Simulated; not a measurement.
# GdN (rocksalt): exchange couplings and spin waves

Aim: map the magnet GdN (rocksalt) on a Heisenberg model by the force theorem, and read spin waves, ordering temperature and anisotropy.

Program: an electronic-structure code. Level of theory: DFT PBE+U (U_eff = 6 eV on Gd 4f), scalar-relativistic, plane waves, PAW. These are calculated values, not measurements.

**1. The starting structure**

Symmetry: Fm-3m, No. 225, cubic system. Conventional cell: a = 4.999 Å, b = 4.999 Å, c = 4.999 Å, α = 90.00°, β = 90.00°, γ = 90.00°. Gd (site symmetry m-3m) has 6 N at 2.50 Å as nearest neighbours. N (site symmetry m-3m) is surrounded by 6 Gd at 2.50 Å.

Structure file:

```
CELL_PARAMETERS angstrom
0.00000 2.49950 2.49950
2.49950 0.00000 2.49950
2.49950 2.49950 0.00000
ATOMIC_POSITIONS crystal
Gd 0.50000 0.50000 0.50000
N 0.00000 0.00000 0.00000
```

The cell is the measured one, not relaxed. At PBE+U (U_eff = 6 eV on Gd 4f), an earlier run found 0.27 GPa for this cell of 15.616 Å³/atom (10×10×10 mesh), metallic, moments in the atoms' spheres Gd 6.94; N -0.14 μB.

**2. Exchange couplings, spin waves and anisotropy by the force theorem**

Input file input.yaml:

```yaml
crystal:
  lattice:
    - [0.0, 2.4994985661, 2.4994985661]
    - [2.4994985661, 0.0, 2.4994985661]
    - [2.4994985661, 2.4994985661, 0.0]
  atoms:
    - { symbol: Gd, position: [0.5, 0.5, 0.5], spin: 7.63 }
    - { symbol: "N", position: [0.0, 0.0, 0.0] }
basis:
  ecutwfc: 420
  ecutrho_ratio: 4
kpoints:
  mp_grid: { grid: [10, 10, 10] }
  band_path:
    path:
      - [[0.0, 0.0, 0.0], [0.5, 0.0, 0.5], [0.625, 0.25, 0.625]]
      - [[0.375, 0.375, 0.75], [0.0, 0.0, 0.0], [0.5, 0.5, 0.5], [0.5, 0.25, 0.75], [0.5, 0.0, 0.5]]
    npoints: 6
hamiltonian:
  xc: pbe
  hubbard: { sites: [{ species: Gd, l: f, u_eff: 6.0 }] }
scf:
  occupations: { method: gaussian, width: 0.05 }
  lower_state_search: "off"
output:
  forces: true
  stress: true
  eigenvalues: true
  populations: true
  hubbard: { sites: [{ species: Gd, l: f }] }
  eigenstates:
    nscf_kmesh: { grid: [10, 10, 10] }
    top_band: c28
    exchange_couplings: { magnetic: [{ site: 0 }] }
    magnetocrystalline_anisotropy: {}
magnetization:
  spin_polarized: true
checkpoint:
  read: start.run
  write: ck
  compress: false
  write_wavefunctions: false
  write_every: 100000
```

The run starts from a saved state of the same cell, the folder start.run.

The run is started by

```bash
> dft run input.yaml --threads 4 --pin off --max-ram 9216MiB --backend cpu --events-out ev --progress --plain --runs-dir out
```

Standard output, cut to the lines that bear on the results:

```text
Warning: checkpoint.read: spin seed differs: saved 54960c892702…, current e0c1b382ecb1…; the loaded state replaces the seed-built initial guess (but the starting_ns of a DFT+U solve that opens without the state's occupation matrices), so the run may converge into the producing seed's [...]
Warning: RAYON_NUM_THREADS=4 ignored (pool sized by the plan → 4); use --threads N
Gd: projections on atomic orbitals take those of the free atom [Kr 4d10] 4f7 5s2 5p6 5d1 6s2, of charge +0.00 (hamiltonian.pseudopotentials.projection_atoms); the dataset's partial waves leave at most 2.5e-4 of an orbital's norm unspanned inside its sphere
N: projections on atomic orbitals take those of the free atom [He] 2s2 2p3, of charge +0.00 (hamiltonian.pseudopotentials.projection_atoms); the dataset's partial waves leave at most 9.3e-9 of an orbital's norm unspanned inside its sphere
[...]
Pseudopotentials: kind: paw
Pseudopotential: Gd, paw, valence charge 18, recommended cutoff 420 eV (normal), Gd.paw
Pseudopotential: N, paw, valence charge 5, recommended cutoff 420 eV (normal), N.paw
Functional definition: PBE
[...]
Crystal: 2 atoms, lattice volume = 31.231 Å³
Basis set: ecut = 420 eV, 609 PW (Γ), exchange–correlation on 48×48×48 points (8 copies of the dense FFT grid, shifted against one another)
Bands: 20, of which v1, the nominal top of the filled ones, is band 12 counted from 1 (11 counted from 0)
Symmetry: 48 space group operations
Space group: Fm-3m (ITA 225), of the structure as read, at distance tolerance 3.1e-5 Å
Magnetic group: BNS 225.116 (UNI 1618), of the structure as read, at distance tolerance 3.1e-5 Å
k-points: 47 of 1000
[...]
WARN: output.eigenstates.magnetocrystalline_anisotropy: its error can be most of it. The directions' energies differ by 6.09e-7 eV, and taking the induced magnetisation to first order in the spin–orbit coupling leaves an estimated error of 1.67e-4 eV. Compare self-consistent runs with [...]
Exchange couplings: 0 of 3 parts done
Exchange couplings: 1 of 3 parts done
Exchange couplings: 2 of 3 parts done
SCF converged after 2 iterations
Magnetization: 7.0000 μB (15.0000 up, 8.0000 down)
Absolute magnetization: 7.2887 μB (∫|ρ↑−ρ↓|, with the PAW one-centre terms)
Spin contamination: 0.0291 ħ² per cell (⟨S²⟩ above its minimum at these occupations)
Per-site moments (μB) at R_I (Å): [(6.9353626768518035, 1.0310431585162503), (-0.1428089712124857, 1.0310431585162503)]
Free energy (F): -9719.126107 eV
[...]
E sigma→0 (E₀):  -9719.126022 eV
Entropy (-TS):   -0.000169 eV (-0.085 meV/atom)
Fermi energy:    14.299514 eV
[...]
--- Forces (eV/Å), atoms counted from 1 ---
  atom   1  Gd     0.00000000    -0.00000000     0.00000000
  atom   2  N     -0.00000000    -0.00000000    -0.00000000
[...]
--- Stress (GPa, compression-positive) ---
        0.273325       0.000000       0.000000
       -0.000000       0.273325       0.000000
       -0.000000      -0.000000       0.273325
  P = ⅓ Tr σ = 0.2733 GPa (2.733 kbar)
--- Band table (eV; the first three rows and the last of 94) ---
  k-point 0 ↑: bands = ["-29.5136", "-6.5304", "-6.5304", "-6.5304", "1.4383", "7.7718", "7.7718", "7.7718", "7.7822", "8.0070", "8.0070", "8.0070", "14.5598", "14.5598", "14.5598", "16.8295", "16.8295", "16.8295", "17.5865", "18.9202"]
[...]
Occupation matrices written to <dir>
--- Löwdin populations: 2 sites ---
  site symbol       q [e]    m [muB]
     0     Gd     17.2791     7.1604
     1      N      5.6837    -0.1621
  spilling = 0.001617 (of n_electrons = 23.000000)
--- Occupation matrices: 1 shell (run DFT+U table (all-electron-ortho-atomic); ε = 4.20e-3) ---
  Gd0 f_4F: site group Oh (m-3m)
  Gd0 f_4F up     Tr n = 6.9916  λ = 0.998 0.998 0.998 0.999 0.999 0.999 0.999  [7× z3 0.14 (T1u 0.43) T1u(0.43)]
  Gd0 f_4F dn     Tr n = 0.0373  λ = 0.000 0.003 0.003 0.003 0.009 0.009 0.009  [4× z(x2-y2) 0.25 (T2u 0.75) T2u(0.75) | 3× z3 0.33 (T1u 1.00) T1u(1.00)]
  Tr n, λ and their labels are of the run-group-symmetrised matrices; stabiliser: 48 of 96 elements of G0×{1,Θ} (closed), max defect 3.9e-15 at τ = 8.9e-4
```

Run time: 23 s. Hardware: 4 threads of AMD EPYC 9R45 (Zen 5), shared host; peak memory 1.5 GiB.

This gives: volume 15.616 Å³/atom, pressure 0.27 GPa, no gap, moments in the atoms' spheres Gd 6.94; N -0.14 μB.

The couplings, shell by shell. The energy is minus the sum of J e_i·e_j over ordered pairs of unit vectors, so each pair counts twice and positive J favours parallel moments:

| atom | partner | distance (Å) | neighbours | J (meV) |
| --- | --- | --- | --- | --- |
| Gd1 | Gd1 | 3.54 | 12 | 0.586 |
| Gd1 | Gd1 | 5.00 | 6 | 0.133 |
| Gd1 | Gd1 | 6.12 | 24 | 0.011 |
| Gd1 | Gd1 | 7.07 | 12 | 0.031 |
| Gd1 | Gd1 | 7.90 | 24 | 0.019 |
| Gd1 | Gd1 | 8.66 | 8 | 0.002 |
| Gd1 | Gd1 | 9.35 | 48 | 0.003 |
| Gd1 | Gd1 | 10.00 | 6 | 0.005 |
| Gd1 | Gd1 | 10.60 | 24 | 0.003 |
| Gd1 | Gd1 | 10.60 | 12 | 0.005 |
| Gd1 | Gd1 | 11.18 | 24 | 0.004 |
| Gd1 | Gd1 | 11.72 | 24 | 0.000 |
| Gd1 | Gd1 | 12.24 | 24 | 0.001 |
| Gd1 | Gd1 | 12.74 | 48 | 0.001 |

Spin-wave energies at the named points (meV):

| point | modes |
| --- | --- |
| Γ | 0.00 |
| X | 6.39 |
| U | 6.69 |
| K | 6.69 |
| Γ | 0.00 |
| L | 5.88 |
| W | 6.88 |
| X | 6.39 |

Anisotropy by the force theorem, counted from the first direction:

| direction | energy (meV/cell) | spread over meshes (meV/cell) |
| --- | --- | --- |
| (0.00, 0.00, 1.00) | 0.0000 | 0.000 |
| (0.71, 0.71, 0.00) | -0.0005 | 0.139 |
| (0.58, 0.58, 0.58) | -0.0006 | 0.093 |

**3. Outcome**

| quantity | value |
| --- | --- |
| strongest shell | Gd–Gd at 3.54 Å, J = 0.586 meV × 12 |
| highest spin wave on the path | 6.9 meV |
| mean-field ordering temperature | 76 K at q = (0.00, 0.00, 0.00) |
| ordering temperature, random-phase (Tyablikov) | 67 K |
| anisotropy | not resolved |

The shell that weighs most is Gd–Gd at 3.54 Å and favours parallel moments. No spin-wave energy is negative on the path. For classical moments, mean-field theory puts the ordering at 76 K and the random-phase form, which counts the spin waves, at 67 K. By the program's own test the highest bands of the sum still move the couplings by 39 % and the mean-field temperature by 27 %, so they aren't converged in bands. The couplings belong to the order typed, which need not be the compound's real one. The anisotropy, 0.0006 meV per cell, is smaller than its spread over meshes, so no easy axis is named. Open d and f shells can converge to several self-consistent states; these numbers belong to the ones reached here. Spin–orbit coupling enters the anisotropy alone, not the self-consistent state or the couplings.
